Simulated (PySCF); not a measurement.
# C2H5ClO2Si: core binding energies at several levels of theory, part 3 of 4

PySCF 2.14.0. Atoms count from 0. The steps go on from the part before.

## 7. Core-electron binding energies: HF, X2C

What the job is given:

```
{"job": {"kind": "xps", "xc": "HF"}, "charge": 0, "multiplicity": 1}
C     -1.926187     0.112630     0.486838
C     -0.598747     0.276620    -0.178247
O     -0.376726     0.938565    -1.164554
O      0.388587    -0.398299     0.423764
Si     1.909179    -0.206569    -0.344688
Cl     3.154557    -1.364089     0.810985
H     -2.687293     0.688987    -0.049671
H     -2.196312    -0.953144     0.507456
H     -1.856956     0.447237     1.532167
H      1.878864    -0.774407    -1.710243
H      2.361802     1.199206    -0.257227
```

With the program's defaults for keys left out, this is: delta-SCF UKS HF, pcX-2 on the ionised atom, pcseg-1 elsewhere, spin-free X2C.

Log:

```text
ground state, core basis on atom 0 (C), 148 functions
  cycle   1  E = -978.59432707  |g| = 8.32e-01
  cycle   2  E = -978.70389749  |g| = 5.55e-01
  cycle   3  E = -978.76001059  |g| = 7.84e-02
  cycle   4  E = -978.76194590  |g| = 3.54e-02
  cycle   5  E = -978.76229140  |g| = 9.23e-03
  cycle   6  E = -978.76233335  |g| = 4.43e-03
  cycle   7  E = -978.76234620  |g| = 1.43e-03
  cycle   8  E = -978.76234773  |g| = 3.92e-04
  E(ground) = -978.76234773 Eh
hole in C 1s of atom 0
  cycle   1  E = -967.49854288  |g| = 1.49e+00
  cycle   2  E = -967.86541539  |g| = 7.23e-01
  cycle   3  E = -968.03224062  |g| = 1.18e-01
  cycle   4  E = -968.03711053  |g| = 4.63e-02
  cycle   5  E = -968.03805370  |g| = 1.66e-02
  cycle   6  E = -968.03847133  |g| = 9.82e-03
  cycle   7  E = -968.03865461  |g| = 4.69e-03
  cycle   8  E = -968.03869625  |g| = 1.51e-03
  cycle   9  E = -968.03870075  |g| = 8.41e-04
  cycle  10  E = -968.03870256  |g| = 6.91e-04
  cycle  11  E = -968.03870497  |g| = 5.68e-04
  cycle  12  E = -968.03870862  |g| = 3.19e-04
  E(ion) = -968.03870862 Eh   <S^2> = 0.7831   hole on atom = 1.000   binding energy = 291.805 eV
ground state, core basis on atom 1 (C), 148 functions
  cycle   1  E = -978.77323416  |g| = 3.60e-02
  cycle   2  E = -978.77339188  |g| = 9.70e-03
  cycle   3  E = -978.77340604  |g| = 4.78e-03
  cycle   4  E = -978.77341021  |g| = 8.55e-04
  cycle   5  E = -978.77341039  |g| = 2.79e-04
  E(ground) = -978.77341039 Eh
hole in C 1s of atom 1
  cycle   1  E = -967.36388780  |g| = 1.49e+00
  cycle   2  E = -967.60115020  |g| = 9.53e-01
  cycle   3  E = -967.87075794  |g| = 2.29e-01
  cycle   4  E = -967.88927931  |g| = 7.04e-02
  cycle   5  E = -967.89187006  |g| = 2.90e-02
  cycle   6  E = -967.89336238  |g| = 2.66e-02
  cycle   7  E = -967.89493475  |g| = 2.54e-02
  cycle   8  E = -967.89490161  |g| = 2.54e-02
  cycle   9  E = -967.88867339  |g| = 1.93e-02
  cycle  10  E = -967.88697048  |g| = 1.19e-02
[... 30 cycles left out ...]
  cycle  41  E = -967.88565580  |g| = 5.37e-03
  cycle  42  E = -967.88566911  |g| = 5.33e-03
  cycle  43  E = -967.88566024  |g| = 5.38e-03
  cycle  44  E = -967.88592295  |g| = 4.67e-03
  cycle  45  E = -967.88717516  |g| = 8.20e-03
  cycle  46  E = -967.88580541  |g| = 5.09e-03
  cycle  47  E = -967.88578227  |g| = 5.16e-03
  cycle  48  E = -967.88578124  |g| = 5.17e-03
  cycle  49  E = -967.88577202  |g| = 5.21e-03
  cycle  50  E = -967.88594275  |g| = 4.99e-03
hole again with damping 0.5
  cycle   1  E = -967.36388780  |g| = 1.49e+00
  cycle   2  E = -967.60115020  |g| = 9.53e-01
  cycle   3  E = -967.88495990  |g| = 1.02e-01
  cycle   4  E = -967.88905393  |g| = 5.10e-02
  cycle   5  E = -967.89044799  |g| = 3.66e-02
  cycle   6  E = -967.89229004  |g| = 2.66e-02
  cycle   7  E = -967.89411613  |g| = 2.53e-02
  cycle   8  E = -967.89571791  |g| = 2.57e-02
  cycle   9  E = -967.89314347  |g| = 2.33e-02
  cycle  10  E = -967.88740929  |g| = 2.14e-02
[... 60 cycles left out ...]
  cycle  71  E = -967.88657467  |g| = 6.38e-03
  cycle  72  E = -967.88654665  |g| = 6.28e-03
  cycle  73  E = -967.88644980  |g| = 5.97e-03
  cycle  74  E = -967.88649832  |g| = 6.10e-03
  cycle  75  E = -967.88649131  |g| = 6.20e-03
  cycle  76  E = -967.88638499  |g| = 5.83e-03
  cycle  77  E = -967.88618038  |g| = 5.15e-03
  cycle  78  E = -967.88559413  |g| = 6.33e-03
  cycle  79  E = -967.88621513  |g| = 5.41e-03
  cycle  80  E = -967.88708776  |g| = 8.03e-03
hole again, all orbitals by overlap
  cycle   1  E = -967.36388780  |g| = 1.49e+00
  cycle   2  E = -967.60115020  |g| = 9.53e-01
  cycle   3  E = -967.88495990  |g| = 1.02e-01
  cycle   4  E = -967.88905393  |g| = 5.10e-02
  cycle   5  E = -967.89044799  |g| = 3.66e-02
  cycle   6  E = -967.89229004  |g| = 2.66e-02
  cycle   7  E = -967.89411613  |g| = 2.53e-02
  cycle   8  E = -967.89571791  |g| = 2.57e-02
  cycle   9  E = -967.89314347  |g| = 2.33e-02
  cycle  10  E = -967.88740929  |g| = 2.14e-02
[... 60 cycles left out ...]
  cycle  71  E = -967.88657467  |g| = 6.38e-03
  cycle  72  E = -967.88654665  |g| = 6.28e-03
  cycle  73  E = -967.88644980  |g| = 5.97e-03
  cycle  74  E = -967.88649832  |g| = 6.10e-03
  cycle  75  E = -967.88649131  |g| = 6.20e-03
  cycle  76  E = -967.88638499  |g| = 5.83e-03
  cycle  77  E = -967.88618038  |g| = 5.15e-03
  cycle  78  E = -967.88559413  |g| = 6.33e-03
  cycle  79  E = -967.88621513  |g| = 5.41e-03
  cycle  80  E = -967.88708776  |g| = 8.03e-03
  E(ion) = -967.88708776 Eh   <S^2> = 0.8593   hole on atom = 1.000   binding energy = 296.232 eV
ground state, core basis on atom 2 (O), 148 functions
  cycle   1  E = -978.79128415  |g| = 3.62e-02
  cycle   2  E = -978.79136943  |g| = 1.48e-02
  cycle   3  E = -978.79139988  |g| = 6.68e-03
  cycle   4  E = -978.79140743  |g| = 5.19e-04
  cycle   5  E = -978.79140754  |g| = 2.35e-04
  E(ground) = -978.79140754 Eh
hole in O 1s of atom 2
  cycle   1  E = -958.21062739  |g| = 2.20e+00
  cycle   2  E = -958.72486889  |g| = 1.19e+00
  cycle   3  E = -959.02786059  |g| = 1.28e-01
  cycle   4  E = -959.03308136  |g| = 4.67e-02
  cycle   5  E = -959.03402364  |g| = 1.73e-02
  cycle   6  E = -959.03430648  |g| = 7.46e-03
  cycle   7  E = -959.03436009  |g| = 2.50e-03
  cycle   8  E = -959.03436958  |g| = 1.05e-03
  cycle   9  E = -959.03437156  |g| = 3.78e-04
  E(ion) = -959.03437156 Eh   <S^2> = 0.7697   hole on atom = 1.000   binding energy = 537.616 eV
ground state, core basis on atom 3 (O), 148 functions
  cycle   1  E = -978.79801128  |g| = 5.59e-02
  cycle   2  E = -978.79829406  |g| = 3.20e-02
  cycle   3  E = -978.79846770  |g| = 7.75e-03
  cycle   4  E = -978.79847906  |g| = 8.52e-04
  cycle   5  E = -978.79847932  |g| = 3.59e-04
  E(ground) = -978.79847932 Eh
hole in O 1s of atom 3
  cycle   1  E = -958.17423006  |g| = 2.21e+00
  cycle   2  E = -958.66406637  |g| = 1.21e+00
  cycle   3  E = -958.98679082  |g| = 1.56e-01
  cycle   4  E = -958.99291968  |g| = 7.39e-02
  cycle   5  E = -958.99493656  |g| = 1.59e-02
  cycle   6  E = -958.99518091  |g| = 6.79e-03
  cycle   7  E = -958.99523584  |g| = 2.41e-03
  cycle   8  E = -958.99524586  |g| = 1.29e-03
  cycle   9  E = -958.99525073  |g| = 1.07e-03
  cycle  10  E = -958.99525660  |g| = 9.11e-04
  cycle  11  E = -958.99526619  |g| = 6.24e-04
  cycle  12  E = -958.99527264  |g| = 2.65e-04
  E(ion) = -958.99527264 Eh   <S^2> = 0.7712   hole on atom = 1.000   binding energy = 538.873 eV
ground state, core basis on atom 4 (Si), 159 functions
  cycle   1  E = -978.83902299  |g| = 8.81e-02
  cycle   2  E = -978.83951093  |g| = 3.47e-02
  cycle   3  E = -978.83969237  |g| = 1.26e-02
  cycle   4  E = -978.83972181  |g| = 1.86e-03
  cycle   5  E = -978.83972270  |g| = 7.10e-04
  cycle   6  E = -978.83972288  |g| = 1.91e-04
  E(ground) = -978.83972288 Eh
hole in Si 1s of atom 4
  cycle   1  E = -909.81441957  |g| = 4.32e+00
  cycle   2  E = -910.72887525  |g| = 1.03e+00
  cycle   3  E = -910.84633335  |g| = 1.35e-01
  cycle   4  E = -910.85348445  |g| = 4.27e-02
  cycle   5  E = -910.85438650  |g| = 9.26e-03
  cycle   6  E = -910.85445275  |g| = 5.12e-03
  cycle   7  E = -910.85448040  |g| = 2.00e-03
  cycle   8  E = -910.85448845  |g| = 1.09e-03
  cycle   9  E = -910.85449064  |g| = 5.49e-04
  cycle  10  E = -910.85449144  |g| = 2.03e-04
  E(ion) = -910.85449144 Eh   <S^2> = 0.7546   hole on atom = 1.000   binding energy = 1849.972 eV
hole in Si 2p of atom 4
  cycle   1  E = -974.53244904  |g| = 1.21e+00
  cycle   2  E = -974.79827553  |g| = 4.30e-01
  cycle   3  E = -974.84315658  |g| = 5.69e-02
  cycle   4  E = -974.84484791  |g| = 1.95e-02
  cycle   5  E = -974.84514353  |g| = 7.54e-03
  cycle   6  E = -974.84521831  |g| = 4.77e-03
  cycle   7  E = -974.84525714  |g| = 2.17e-03
  cycle   8  E = -974.84526840  |g| = 1.12e-03
  cycle   9  E = -974.84527086  |g| = 4.71e-04
  E(ion) = -974.84527086 Eh   <S^2> = 0.7598   hole on atom = 1.002   binding energy = 108.695 eV
  2p3/2 = 108.469 eV   2p1/2 = 109.065 eV
ground state, core basis on atom 5 (Cl), 159 functions
  cycle   1  E = -978.94675238  |g| = 1.15e-01
  cycle   2  E = -978.94696631  |g| = 9.58e-03
  cycle   3  E = -978.94697770  |g| = 2.79e-03
  cycle   4  E = -978.94697946  |g| = 1.03e-03
  cycle   5  E = -978.94697985  |g| = 4.47e-04
  E(ground) = -978.94697985 Eh
hole in Cl 1s of atom 5
  cycle   1  E = -873.73905257  |g| = 5.42e+00
  cycle   2  E = -874.84212810  |g| = 1.14e+00
  cycle   3  E = -874.95099409  |g| = 9.85e-02
  cycle   4  E = -874.95260413  |g| = 1.22e-02
  cycle   5  E = -874.95265982  |g| = 3.81e-03
  cycle   6  E = -874.95266867  |g| = 1.82e-03
  cycle   7  E = -874.95267096  |g| = 6.53e-04
  cycle   8  E = -874.95267139  |g| = 2.34e-04
  E(ion) = -874.95267139 Eh   <S^2> = 0.7526   hole on atom = 1.000   binding energy = 2829.829 eV
hole in Cl 2p of atom 5
  cycle   1  E = -970.91968084  |g| = 1.63e+00
  cycle   2  E = -971.32290293  |g| = 5.47e-01
  cycle   3  E = -971.36530669  |g| = 2.75e-02
  cycle   4  E = -971.36573496  |g| = 9.47e-03
  cycle   5  E = -971.36581290  |g| = 4.89e-03
  cycle   6  E = -971.36583507  |g| = 2.33e-03
  cycle   7  E = -971.36584109  |g| = 8.33e-04
  cycle   8  E = -971.36584195  |g| = 3.31e-04
  E(ion) = -971.36584195 Eh   <S^2> = 0.7580   hole on atom = 1.001   binding energy = 206.293 eV
  2p3/2 = 205.739 eV   2p1/2 = 207.345 eV
```

Run time: 100 s. Hardware: 1 thread of Arm Neoverse V2, shared host; peak memory 0.59 GiB.

Why it failed: The run did not converge. Numbers from the part that failed are no properties of the molecule.

## 8. Core-electron binding energies: SCAN, X2C

Same as in step 7 but for these lines:

```diff
@@ -1,2 +1,2 @@
-{"job": {"kind": "xps", "xc": "HF"}, "charge": 0, "multiplicity": 1}
+{"job": {"kind": "xps", "basis": "pcX-1"}, "charge": 0, "multiplicity": 1}
 C     -1.926187     0.112630     0.486838
```

Method: delta-SCF UKS SCAN, pcX-1 on the ionised atom, pcseg-1 elsewhere, spin-free X2C.

Log:

```text
ground state, core basis on atom 0 (C), 127 functions
  cycle   1  E = -981.12588864  |g| = 8.79e-01
  cycle   2  E = -980.67082889  |g| = 1.72e+00
  cycle   3  E = -981.24944480  |g| = 3.88e-01
  cycle   4  E = -981.27867904  |g| = 9.82e-02
  cycle   5  E = -981.28006320  |g| = 4.44e-02
  cycle   6  E = -981.28052498  |g| = 6.09e-03
  cycle   7  E = -981.28053247  |g| = 1.51e-03
  cycle   8  E = -981.28053040  |g| = 3.07e-04
  E(ground) = -981.32769990 Eh
hole in C 1s of atom 0
  cycle   1  E = -970.01182672  |g| = 1.50e+00
  cycle   2  E = -969.32578635  |g| = 1.83e+00
  cycle   3  E = -970.42884762  |g| = 5.78e-01
  cycle   4  E = -970.45238180  |g| = 5.25e-01
  cycle   5  E = -970.55369230  |g| = 1.34e-01
  cycle   6  E = -970.55958169  |g| = 5.90e-02
  cycle   7  E = -970.56088642  |g| = 5.66e-03
  cycle   8  E = -970.56090406  |g| = 3.05e-03
  cycle   9  E = -970.56091068  |g| = 1.11e-03
  cycle  10  E = -970.56091366  |g| = 5.88e-04
  cycle  11  E = -970.56091321  |g| = 1.97e-04
  E(ion) = -970.60726214 Eh   <S^2> = 0.7673   hole on atom = 1.000   binding energy = 291.718 eV
ground state, core basis on atom 1 (C), 127 functions
  cycle   1  E = -981.27907763  |g| = 4.71e-02
  cycle   2  E = -981.27862895  |g| = 6.47e-02
  cycle   3  E = -981.27946023  |g| = 2.02e-02
  cycle   4  E = -981.27953375  |g| = 5.86e-03
  cycle   5  E = -981.27954089  |g| = 1.86e-03
  cycle   6  E = -981.27954200  |g| = 2.97e-04
  E(ground) = -981.32680140 Eh
hole in C 1s of atom 1
  cycle   1  E = -969.88576096  |g| = 1.50e+00
  cycle   2  E = -965.86234723  |g| = 3.02e+00
  cycle   3  E = -970.13752738  |g| = 6.94e-01
  cycle   4  E = -969.90402113  |g| = 8.52e-01
  cycle   5  E = -970.37335844  |g| = 3.35e-01
  cycle   6  E = -970.40786622  |g| = 2.07e-01
  cycle   7  E = -970.42768084  |g| = 5.95e-02
  cycle   8  E = -970.42949703  |g| = 1.52e-02
  cycle   9  E = -970.42960482  |g| = 7.69e-03
  cycle  10  E = -970.42964086  |g| = 1.86e-03
  cycle  11  E = -970.42964509  |g| = 1.04e-03
  cycle  12  E = -970.42964715  |g| = 6.58e-04
  cycle  13  E = -970.42964773  |g| = 4.27e-04
  E(ion) = -970.47510472 Eh   <S^2> = 0.7906   hole on atom = 1.000   binding energy = 295.290 eV
ground state, core basis on atom 2 (O), 127 functions
  cycle   1  E = -981.28312849  |g| = 3.96e-02
  cycle   2  E = -981.28283847  |g| = 5.01e-02
  cycle   3  E = -981.28332848  |g| = 1.79e-02
  cycle   4  E = -981.28336985  |g| = 8.75e-03
  cycle   5  E = -981.28338224  |g| = 2.60e-03
  cycle   6  E = -981.28338566  |g| = 2.17e-04
  E(ground) = -981.32773479 Eh
hole in O 1s of atom 2
  cycle   1  E = -960.68141113  |g| = 2.22e+00
  cycle   2  E = -958.72508008  |g| = 2.43e+00
  cycle   3  E = -960.99650838  |g| = 8.89e-01
  cycle   4  E = -961.46786006  |g| = 3.11e-01
  cycle   5  E = -961.49344003  |g| = 1.23e-01
  cycle   6  E = -961.49831393  |g| = 5.25e-02
  cycle   7  E = -961.49939961  |g| = 2.09e-02
  cycle   8  E = -961.49957142  |g| = 4.53e-03
  cycle   9  E = -961.49958275  |g| = 1.59e-03
  cycle  10  E = -961.49958430  |g| = 4.00e-04
  E(ion) = -961.54575484 Eh   <S^2> = 0.7628   hole on atom = 1.000   binding energy = 538.295 eV
ground state, core basis on atom 3 (O), 127 functions
  cycle   1  E = -981.28427168  |g| = 3.43e-02
  cycle   2  E = -981.28340704  |g| = 7.25e-02
  cycle   3  E = -981.28440093  |g| = 9.07e-03
  cycle   4  E = -981.28441471  |g| = 2.81e-03
  cycle   5  E = -981.28441746  |g| = 5.48e-04
  cycle   6  E = -981.28441715  |g| = 1.29e-04
  E(ground) = -981.32894837 Eh
hole in O 1s of atom 3
  cycle   1  E = -960.63665800  |g| = 2.23e+00
  cycle   2  E = -959.54777172  |g| = 2.54e+00
  cycle   3  E = -961.08025384  |g| = 9.59e-01
  cycle   4  E = -961.26739139  |g| = 7.00e-01
  cycle   5  E = -961.45167074  |g| = 1.16e-01
  cycle   6  E = -961.45663036  |g| = 5.16e-02
  cycle   7  E = -961.45827417  |g| = 8.55e-03
  cycle   8  E = -961.45830730  |g| = 3.15e-03
  cycle   9  E = -961.45831280  |g| = 8.83e-04
  cycle  10  E = -961.45831253  |g| = 3.65e-04
  E(ion) = -961.50285743 Eh   <S^2> = 0.7627   hole on atom = 1.000   binding energy = 539.495 eV
ground state, core basis on atom 4 (Si), 139 functions
  cycle   1  E = -981.37842226  |g| = 1.85e-01
  cycle   2  E = -981.37826894  |g| = 5.52e-02
  cycle   3  E = -981.37746238  |g| = 7.96e-02
  cycle   4  E = -981.37858042  |g| = 2.06e-02
  cycle   5  E = -981.37864632  |g| = 7.69e-03
  cycle   6  E = -981.37865606  |g| = 4.47e-04
  E(ground) = -981.38455022 Eh
hole in Si 1s of atom 4
  cycle   1  E = -912.37623688  |g| = 4.35e+00
  cycle   2  E = -911.94894848  |g| = 2.36e+00
  cycle   3  E = -912.47698212  |g| = 1.30e+00
  cycle   4  E = -913.27450967  |g| = 6.20e-01
  cycle   5  E = -913.34183391  |g| = 4.53e-01
  cycle   6  E = -913.42585221  |g| = 5.49e-02
  cycle   7  E = -913.42734902  |g| = 1.87e-02
  cycle   8  E = -913.42755469  |g| = 9.37e-03
  cycle   9  E = -913.42759751  |g| = 2.64e-03
  cycle  10  E = -913.42759913  |g| = 9.72e-04
  cycle  11  E = -913.42759963  |g| = 2.66e-04
  E(ion) = -913.43924399 Eh   <S^2> = 0.7523   hole on atom = 1.000   binding energy = 1848.886 eV
hole in Si 2p of atom 4
  cycle   1  E = -977.04011341  |g| = 1.23e+00
  cycle   2  E = -976.65808258  |g| = 1.30e+00
  cycle   3  E = -977.22759933  |g| = 4.93e-01
  cycle   4  E = -977.34026608  |g| = 2.25e-01
  cycle   5  E = -977.35087839  |g| = 1.46e-01
  cycle   6  E = -977.35980107  |g| = 2.08e-02
  cycle   7  E = -977.35998424  |g| = 9.62e-03
  cycle   8  E = -977.36001586  |g| = 2.94e-03
  cycle   9  E = -977.36002253  |g| = 9.30e-04
  cycle  10  E = -977.36002214  |g| = 2.44e-04
  E(ion) = -977.37452728 Eh   <S^2> = 0.7520   hole on atom = 1.003   binding energy = 109.118 eV
  2p3/2 = 108.978 eV   2p1/2 = 109.606 eV
ground state, core basis on atom 5 (Cl), 139 functions
  cycle   1  E = -981.46091424  |g| = 3.13e-01
  cycle   2  E = -981.46086482  |g| = 4.99e-02
  cycle   3  E = -981.46058628  |g| = 6.06e-02
  cycle   4  E = -981.46154704  |g| = 6.03e-03
  cycle   5  E = -981.46155048  |g| = 2.89e-03
  cycle   6  E = -981.46155042  |g| = 1.07e-03
  cycle   7  E = -981.46155133  |g| = 3.43e-04
  E(ground) = -981.49284050 Eh
hole in Cl 1s of atom 5
  cycle   1  E = -876.25721303  |g| = 5.47e+00
  cycle   2  E = -876.66792160  |g| = 2.15e+00
  cycle   3  E = -877.03096482  |g| = 1.02e+00
  cycle   4  E = -877.29170024  |g| = 7.16e-01
  cycle   5  E = -877.46878238  |g| = 2.52e-01
  cycle   6  E = -877.49304472  |g| = 5.76e-02
  cycle   7  E = -877.49441999  |g| = 2.27e-02
  cycle   8  E = -877.49461901  |g| = 9.73e-03
  cycle   9  E = -877.49465427  |g| = 1.80e-03
  cycle  10  E = -877.49465582  |g| = 4.45e-04
  E(ion) = -877.53439674 Eh   <S^2> = 0.7522   hole on atom = 1.000   binding energy = 2828.853 eV
hole in Cl 2p of atom 5
  cycle   1  E = -973.39109550  |g| = 1.70e+00
  cycle   2  E = -973.48632344  |g| = 1.16e+00
  cycle   3  E = -973.79426392  |g| = 3.38e-01
  cycle   4  E = -973.81180045  |g| = 2.95e-01
  cycle   5  E = -973.84380926  |g| = 7.21e-02
  cycle   6  E = -973.84597064  |g| = 1.95e-02
  cycle   7  E = -973.84612619  |g| = 6.74e-03
  cycle   8  E = -973.84614202  |g| = 2.52e-03
  cycle   9  E = -973.84614597  |g| = 2.73e-04
  E(ion) = -973.88737684 Eh   <S^2> = 0.7517   hole on atom = 1.001   binding energy = 206.955 eV
  2p3/2 = 206.354 eV   2p1/2 = 207.997 eV
```

Run time: 39 s. Hardware: 1 thread of Arm Neoverse V2, shared host; peak memory 0.51 GiB.

The holes in one table. −ε is the ground-state orbital energy:

| hole | stands for | environment | ΔSCF (eV; 2p as the shell's mean) | −ε (eV) | ⟨S²⟩ |
| --- | --- | --- | --- | --- | --- |
| C1s on C0 | C0 | methyl carbon α to a carbonyl | 291.72 | 274.3 | 0.767 |
| C1s on C1 | C1 | carbonyl carbon | 295.29 | 277.7 | 0.791 |
| O1s on O2 | O2 | carbonyl oxygen | 538.30 | 516.6 | 0.763 |
| O1s on O3 | O3 | oxygen bonded to C, Si | 539.50 | 517.8 | 0.763 |
| Si1s on Si4 | Si4 | silicon bonded to Cl, O, 2 H | 1848.89 | 1795.4 | 0.752 |
| Si2p on Si4 | Si4 | silicon bonded to Cl, O, 2 H | 109.19 | 98.2 | 0.752 |
| Cl1s on Cl5 | Cl5 | chlorine bonded to Si | 2828.85 | 2763.8 | 0.752 |
| Cl2p on Cl5 | Cl5 | chlorine bonded to Si | 206.90 | 193.6 | 0.752 |

With the spin-orbit splitting: Si4 2p3/2 108.98, 2p1/2 109.61 eV; Cl5 2p3/2 206.35, 2p1/2 208.00 eV. The table gives each 2p level as the mean over the whole 2p shell (two parts 2p3/2, one part 2p1/2), which differs a little from the single hole in the log.

(Part 3 of 4 ends here.)
